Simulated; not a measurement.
# Tl3BrO (element-swapped structure): how the settings move a relaxation

How sensitive is a relaxation of Tl3BrO (element-swapped structure) to its settings? A reference run comes first, then four runs with altered input.

Computed with an electronic-structure code (reference: DFT r2SCAN, plane waves, PAW, scalar-relativistic, no spin polarisation, unless a step's input says otherwise).

### Step 1. The system as given

The structure is cubic, space group Pm-3m (No. 221). The conventional cell has a = 4.864 Å, b = 4.864 Å, c = 4.864 Å, α = 90.00°, β = 90.00°, γ = 90.00°. Tl (site symmetry 4/mmm) has 2 O at 2.43 Å and 8 Tl at 3.44 Å and 4 Br at 3.44 Å as nearest neighbours. Br (site symmetry m-3m) has 12 Tl at 3.44 Å as nearest neighbours. Around O (site symmetry m-3m) lie 6 Tl at 2.43 Å.

Structure file:

```
Tl Br O
1.0
     4.86426    0.00000    0.00000
     0.00000    4.86426    0.00000
     0.00000    0.00000    4.86426
Tl Br O
3 1 1
Cartesian
  2.4321 0.0000 0.0000
  0.0000 2.4321 0.0000
  0.0000 0.0000 2.4321
  2.4321 2.4321 2.4321
  0.0000 0.0000 0.0000
```

### Step 2. Reference

File input.yaml:

```yaml
crystal:
  lattice:
    - [4.864265, 0.0, 0.0]
    - [0.0, 4.864265, 0.0]
    - [0.0, 0.0, 4.864265]
  atoms:
    - { symbol: Tl, position: [0.5, 0.0, 0.0] }
    - { symbol: Tl, position: [0.0, 0.5, 0.0] }
    - { symbol: Tl, position: [0.0, 0.0, 0.5] }
    - { symbol: Br, position: [0.5, 0.5, 0.5] }
    - { symbol: O, position: [0.0, 0.0, 0.0] }
  symmetry: { tolerance: 0.0003 }
kpoints:
  mp_grid: { grid: [4, 4, 4], shift: [0, 0, 0] }
magnetization:
  spin_polarized: false
scf:
  occupations: { method: gaussian, width: 0.2548 }
hamiltonian:
  pseudopotentials: { kind: paw }
  xc: r2scan
basis:
  ecutwfc: 500
output:
  forces: true
  stress: true
  eigenvalues: true
  write_density: true
  write_potential: true
  elf: true
  volumetric_format: npy
relax:
  max_steps: 40
  cell: {}
```

Launch:

```bash
$ dft run input.yaml --threads 1 --pin off --max-ram 2560MiB --backend cpu --events-out ev --progress --plain --runs-dir out
```

The log of the run, cut to the lines that bear on the results:

```text
Warning: RAYON_NUM_THREADS=1 ignored (pool sized by the plan → 1); use --threads N
[...]
Pseudopotentials: kind: paw
Pseudopotential: Tl, paw, valence charge 13, recommended cutoff 500 eV (meta_gga), Tl.paw
Pseudopotential: Br, paw, valence charge 7, recommended cutoff 500 eV (meta_gga), Br.paw
Pseudopotential: O, paw, valence charge 6, recommended cutoff 500 eV (meta_gga), O.paw
Functional definition: r2SCAN
[...]
Crystal: 5 atoms, lattice volume = 115.094 Å³
Basis set: ecut = 500 eV, 2945 PW (Γ), exchange–correlation on 144×144×144 points (64 copies of the dense FFT grid, shifted against one another)
Bands: 32, of which v1, the nominal top of the filled ones, is band 26 counted from 1 (25 counted from 0)
Symmetry: 48 space group operations
Space group: Pm-3m (ITA 221), of the structure as read, at distance tolerance 1.5e-3 Å
k-points: 10 of 64
[...]
SCF iter   1: F=—  HF=-37736.416743 eV  |F-HF|=—  |Δ(HF+E_count)|=         —  Δρ=1.14e-2  dr2=1.76e-1  dr2_τ=8.94e-2  ethr=1.77e-3  ⟨swp⟩=6.4  Hψ=1289  notcnv=0
[...]
relax step   1: F+E_penalty+E_count = -37736.45238957 eV  Δ(F+E_penalty+E_count) = +0.000e0 eV  max|allowed force component| = 3.140e-29 eV/Å  Δτ_max = 0.0000 Å  P = +11.283 GPa  Ω = 115.094 Å³  (8 SCF iters, dr2 threshold 1.00e-7 eV, accepted)
[...]
SCF converged after 4 iterations
Free energy (F): -37737.265698 eV
[...]
E sigma→0 (E₀):  -37737.247823 eV
Entropy (-TS):   -0.035750 eV (-7.150 meV/atom)
Fermi energy:    7.019150 eV
[...]
--- Forces (eV/Å), atoms counted from 1 ---
  atom   1  Tl     0.00000000     0.00000000    -0.00000000
  atom   2  Tl    -0.00000000    -0.00000000    -0.00000000
  atom   3  Tl    -0.00000000    -0.00000000     0.00000000
  atom   4  Br    -0.00000000     0.00000000    -0.00000000
  atom   5  O      0.00000000    -0.00000000     0.00000000
[...]
--- Stress (GPa, compression-positive) ---
        0.002273       0.000000       0.000000
        0.000000       0.002273       0.000000
        0.000000       0.000000       0.002273
  P = ⅓ Tr σ = 0.0023 GPa (0.023 kbar)
--- Band table (eV; the first three rows and the last of 10) ---
[...]
--- Relaxed structure (5 steps of the walk, 5 accepted, 2 SCFs on fresh bases) ---
  F+E_penalty+E_count = -37737.26569850 eV   max|allowed force component| = 2.472e-30 eV/Å   (the final SCF, on the basis selected at the relaxed cell)
  cell:  # Å, volume = 143.7532 Å³
    - [5.238486738591991, -7.382731453484404e-34, -3.482723316100251e-33]
    - [-2.2469182684517766e-34, 5.238486738591992, 0.0]
    - [-3.482723316100251e-33, 0.0, 5.238486738591992]
  atoms:
    - { symbol: Tl, position: [0.5, 3.814993112931047e-37, 9.279712979773635e-38] }
    - { symbol: Tl, position: [-2.4694347328226645e-36, 0.5, 9.279712982175179e-38] }
    - { symbol: Tl, position: [-2.6756505769146853e-36, 8.970389216926902e-37, 0.5] }
    - { symbol: Br, position: [0.5, 0.5, 0.5] }
    - { symbol: O, position: [8.815727330791784e-37, 1.0001468437462005e-36, -1.6497267520399355e-37] }
```

Wall time 53 s (1 thread of Arm Neoverse V1, shared host); peak memory 0.67 GiB.

### Step 3. Changing settings: ecutwfc 44.1 Ry

Edit input.yaml of step 2 so:

```diff
@@ -22,3 +22,3 @@
 basis:
-  ecutwfc: 500
+  ecutwfc: "44.1 Ry"
 output:
```

Launch:

```bash
$ dft run input.yaml --threads 1 --pin off --max-ram 2560MiB --backend cpu --events-out ev --progress --plain --runs-dir out
```

The log of the run, cut to the lines that bear on the results:

```text
Warning: RAYON_NUM_THREADS=1 ignored (pool sized by the plan → 1); use --threads N
[...]
[... 5 set-up lines as earlier in the session ...]
[...]
Crystal: 5 atoms, lattice volume = 115.094 Å³
Basis set: ecut = 600.0110667240353 eV, 3887 PW (Γ), exchange–correlation on 160×160×160 points (64 copies of the dense FFT grid, shifted against one another)
Bands: 32, of which v1, the nominal top of the filled ones, is band 26 counted from 1 (25 counted from 0)
[... 2 set-up lines as earlier in the session ...]
k-points: 10 of 64
[...]
       -0.000000      -0.000154       0.000000
       -0.000000       0.000000      -0.000154
  P = ⅓ Tr σ = -0.0002 GPa (-0.002 kbar)
--- Band table (eV; the first three rows and the last of 10) ---
[...]
--- Relaxed structure (5 steps of the walk, 5 accepted, 1 SCFs on fresh bases) ---
  F+E_penalty+E_count = -37737.26938577 eV   max|allowed force component| = 9.834e-30 eV/Å   (the final SCF, on the basis selected at the relaxed cell)
  cell:  # Å, volume = 143.7557 Å³
    - [5.238516953657212, 2.5919807168211547e-33, -1.7654357823549664e-33]
    - [2.7845737112598783e-33, 5.238516953657212, 1.2839532962581572e-34]
    - [-7.382731453484404e-34, 1.2839532962581572e-34, 5.238516953657212]
  atoms:
    - { symbol: Tl, position: [0.5, 1.5466188099756944e-38, -2.1652663623616383e-37] }
    - { symbol: Tl, position: [-1.1599641227869624e-36, 0.5, 1.9590505185785624e-37] }
    - { symbol: Tl, position: [-7.475324348430207e-37, 5.310057984543436e-37, 0.5] }
    - { symbol: Br, position: [0.5, 0.5, 0.5] }
    - { symbol: O, position: [-7.733094129263857e-38, -3.4541153872441576e-37, -2.1652663626915928e-37] }
```

It took 55 s on 1 thread of Arm Neoverse V1, shared host; peak memory 0.82 GiB.

Changing the cutoff moves the energy by -0.7 meV/atom. More plane waves (600.011 against 500 eV) lower the energy, so the reference carries about that much basis error.

### Step 4. Changed: mp_grid.grid [3, 3, 3], ecutwfc 550 eV

Edit input.yaml of step 2 so:

```diff
@@ -13,3 +13,3 @@
 kpoints:
-  mp_grid: { grid: [4, 4, 4], shift: [0, 0, 0] }
+  mp_grid: { grid: [3, 3, 3], shift: [0, 0, 0] }
 magnetization:
@@ -22,3 +22,3 @@
 basis:
-  ecutwfc: 500
+  ecutwfc: "550 eV"
 output:
@@ -27,6 +27,2 @@
   eigenvalues: true
-  write_density: true
-  write_potential: true
-  elf: true
-  volumetric_format: npy
 relax:
```

Launch:

```bash
$ dft run input.yaml --threads 1 --pin off --max-ram 2560MiB --backend cpu --events-out ev --progress --plain --runs-dir out
```

The log of the run, cut to the lines that bear on the results:

```text
Warning: RAYON_NUM_THREADS=1 ignored (pool sized by the plan → 1); use --threads N
[...]
[... 5 set-up lines as earlier in the session ...]
[...]
Crystal: 5 atoms, lattice volume = 115.094 Å³
Basis set: ecut = 550 eV, 3407 PW (Γ), exchange–correlation on 160×160×160 points (64 copies of the dense FFT grid, shifted against one another)
Bands: 32, of which v1, the nominal top of the filled ones, is band 26 counted from 1 (25 counted from 0)
[... 2 set-up lines as earlier in the session ...]
k-points: 4 of 27
[...]
        0.016776       0.000000       0.000000
        0.000000       0.016776      -0.000000
        0.000000      -0.000000       0.016776
  P = ⅓ Tr σ = 0.0168 GPa (0.168 kbar)
--- Band table (eV) ---
[...]
--- Relaxed structure (4 steps of the walk, 4 accepted, 1 SCFs on fresh bases) ---
  F+E_penalty+E_count = -37737.22669260 eV   max|allowed force component| = 2.498e-29 eV/Å   (the final SCF, on the basis selected at the relaxed cell)
  cell:  # Å, volume = 145.8736 Å³
    - [5.264117714959736, -2.70833898429455e-33, -2.8246972517679455e-33]
    - [-2.70833898429455e-33, 5.264117714959736, 2.5679065925163143e-34]
    - [-3.851859888774472e-33, 2.5679065925163143e-34, 5.264117714959736]
  atoms:
    - { symbol: Tl, position: [0.5, 7.733094150580121e-37, 2.5776980497769926e-38] }
    - { symbol: Tl, position: [-1.3971123435082348e-36, 0.5, -5.928705516792423e-37] }
    - { symbol: Tl, position: [-1.6033281875912323e-36, 4.639856493056182e-37, 0.5] }
    - { symbol: Br, position: [0.5, 0.5, 0.5] }
    - { symbol: O, position: [1.9538951225467153e-36, 3.6087772681998327e-37, 7.73309415605383e-38] }
```

Wall time 25 s (1 thread of Arm Neoverse V1, shared host); peak memory 0.74 GiB.

Changing the k-point mesh and cutoff moves the energy by +7.8 meV/atom, and a gap of 0.88 eV opens on the mesh and the final volume goes from 143.75 to 145.87 Å³. More than one kind of setting changed, and this run alone doesn't tell their shares apart. A gap read on a mesh depends on which points the mesh holds, and a coarse mesh shifts the density too. These settings are too coarse to quote as the system's properties.

### Step 5. Variant: mp_grid.grid [6, 6, 6]

Edit input.yaml of step 2 so:

```diff
@@ -13,3 +13,3 @@
 kpoints:
-  mp_grid: { grid: [4, 4, 4], shift: [0, 0, 0] }
+  mp_grid: { grid: [6, 6, 6], shift: [0, 0, 0] }
 magnetization:
@@ -27,6 +27,2 @@
   eigenvalues: true
-  write_density: true
-  write_potential: true
-  elf: true
-  volumetric_format: npy
 relax:
```

Launch:

```bash
$ dft run input.yaml --threads 1 --pin off --max-ram 2560MiB --backend cpu --events-out ev --progress --plain --runs-dir out
```

The log of the run, cut to the lines that bear on the results:

```text
Warning: RAYON_NUM_THREADS=1 ignored (pool sized by the plan → 1); use --threads N
[...]
[... 5 set-up lines as earlier in the session ...]
[...]
Crystal: 5 atoms, lattice volume = 115.094 Å³
Basis set: ecut = 500 eV, 2945 PW (Γ), exchange–correlation on 144×144×144 points (64 copies of the dense FFT grid, shifted against one another)
Bands: 32, of which v1, the nominal top of the filled ones, is band 26 counted from 1 (25 counted from 0)
[... 2 set-up lines as earlier in the session ...]
k-points: 20 of 216
[...]
       -0.000000       0.000000       0.041960
  P = ⅓ Tr σ = 0.0420 GPa (0.420 kbar)
--- Band table (eV; the first three rows and the last of 20) ---
[...]
--- Relaxed structure (5 steps of the walk, 5 accepted, 1 SCFs on fresh bases) ---
  F+E_penalty+E_count = -37737.24459112 eV   max|allowed force component| = 2.603e-29 eV/Å   (the final SCF, on the basis selected at the relaxed cell)
  cell:  # Å, volume = 143.8500 Å³
    - [5.239661746386908, 2.4876595115001795e-33, 8.024708101613483e-34]
    - [2.230868852248548e-33, 5.239661746386909, -6.419766481290786e-35]
    - [3.209883240645393e-35, -6.419766481290786e-35, 5.239661746386908]
  atoms:
    - { symbol: Tl, position: [0.49999999999999994, 9.279712988719913e-38, 2.783913895372604e-37] }
    - { symbol: Tl, position: [-3.876857868587833e-36, 0.5, 7.217554550227512e-38] }
    - { symbol: Tl, position: [-4.0830737130069153e-36, 5.052288179059675e-37, 0.49999999999999994] }
    - { symbol: Br, position: [0.49999999999999994, 0.5, 0.49999999999999994] }
    - { symbol: O, position: [3.959344206254622e-36, -1.0310792302315543e-38, 2.268374282584501e-37] }
```

Run time: 71 s. Hardware: 1 thread of Arm Neoverse V1, shared host; peak memory 0.7 GiB.

Changing the k-point mesh moves the energy by +4.2 meV/atom, and the final volume goes from 143.75 to 143.85 Å³. Sampling errors of the energy have no fixed sign.

### Step 6. Variant: mp_grid.grid [2, 2, 2]

Edit input.yaml of step 2 so:

```diff
@@ -13,3 +13,3 @@
 kpoints:
-  mp_grid: { grid: [4, 4, 4], shift: [0, 0, 0] }
+  mp_grid: { grid: [2, 2, 2], shift: [0, 0, 0] }
 magnetization:
```

Launch:

```bash
$ dft run input.yaml --threads 1 --pin off --max-ram 2560MiB --backend cpu --events-out ev --progress --plain --runs-dir out
```

The log of the run, cut to the lines that bear on the results:

```text
Warning: RAYON_NUM_THREADS=1 ignored (pool sized by the plan → 1); use --threads N
[...]
[... 5 set-up lines as earlier in the session ...]
[...]
Crystal: 5 atoms, lattice volume = 115.094 Å³
Basis set: ecut = 500 eV, 2945 PW (Γ), exchange–correlation on 144×144×144 points (64 copies of the dense FFT grid, shifted against one another)
Bands: 32, of which v1, the nominal top of the filled ones, is band 26 counted from 1 (25 counted from 0)
[... 2 set-up lines as earlier in the session ...]
k-points: 4 of 8
[...]
--- Stress (GPa, compression-positive) ---
        0.027341      -0.000000       0.000000
       -0.000000       0.027341       0.000000
        0.000000       0.000000       0.027341
  P = ⅓ Tr σ = 0.0273 GPa (0.273 kbar)
--- Band table (eV) ---
[...]
--- Relaxed structure (5 steps of the walk, 5 accepted, 1 SCFs on fresh bases) ---
  F+E_penalty+E_count = -37737.02562409 eV   max|allowed force component| = 1.049e-27 eV/Å   (the final SCF, on the basis selected at the relaxed cell)
  cell:  # Å, volume = 140.7584 Å³
    - [5.2018533658311625, -4.052477591314809e-34, -1.5407439555097887e-33]
    - [-1.1756197368863751e-33, 5.2018533658311625, 0.0]
    - [-2.1185229388259594e-33, 0.0, 5.2018533658311625]
  atoms:
    - { symbol: Tl, position: [0.5, -4.6398568494918074e-38, -2.1652663994641027e-37] }
    - { symbol: Tl, position: [-7.939309406844798e-37, 0.5, -2.165266399583864e-37] }
    - { symbol: Tl, position: [-1.4125784728179874e-36, -4.588302573593955e-37, 0.5] }
    - { symbol: Br, position: [0.5, 0.5, 0.5] }
    - { symbol: O, position: [-1.6187939851046106e-36, -7.217553152243296e-38, 2.9901298864426914e-37] }
```

Wall time 26 s (1 thread of Arm Neoverse V1, shared host); peak memory 0.62 GiB.

Changing the k-point mesh moves the energy by +48.0 meV/atom, and the final volume goes from 143.75 to 140.76 Å³. Sampling errors of the energy have no fixed sign. Cost: 26 s against 53 s. The variant is not converged in its settings.

### Step 7. Comparison

```
                                      run     ending   energy change  pressure (GPa)  gap (eV)  force (eV/Å)  cycles  time
                                reference  converged               0             0.0      0.00          0.00       -  53 s
                       1: ecutwfc 44.1 Ry  converged   -0.7 meV/atom             0.0      0.00          0.00       -  55 s
2: mp_grid.grid [3, 3, 3], ecutwfc 550 eV  converged   +7.8 meV/atom             0.0      0.88          0.00       -  25 s
                3: mp_grid.grid [6, 6, 6]  converged   +4.2 meV/atom             0.0      0.00          0.00       -  71 s
                4: mp_grid.grid [2, 2, 2]  converged  +48.0 meV/atom             0.0      0.00          0.00       -  26 s
```

Times don't compare one to one where runs were asked for different outputs or read a saved state (see the inputs); cycles may leave out searches for a lower state.

What this shows: Of the converged runs whose energies compare with the reference's, «mp_grid.grid [2, 2, 2]» moves the energy most (+48.0 meV/atom) and «ecutwfc 44.1 Ry» least (-0.7 meV/atom).

The reference is no final answer either: its mesh is coarse for a cell with so small a gap or none.
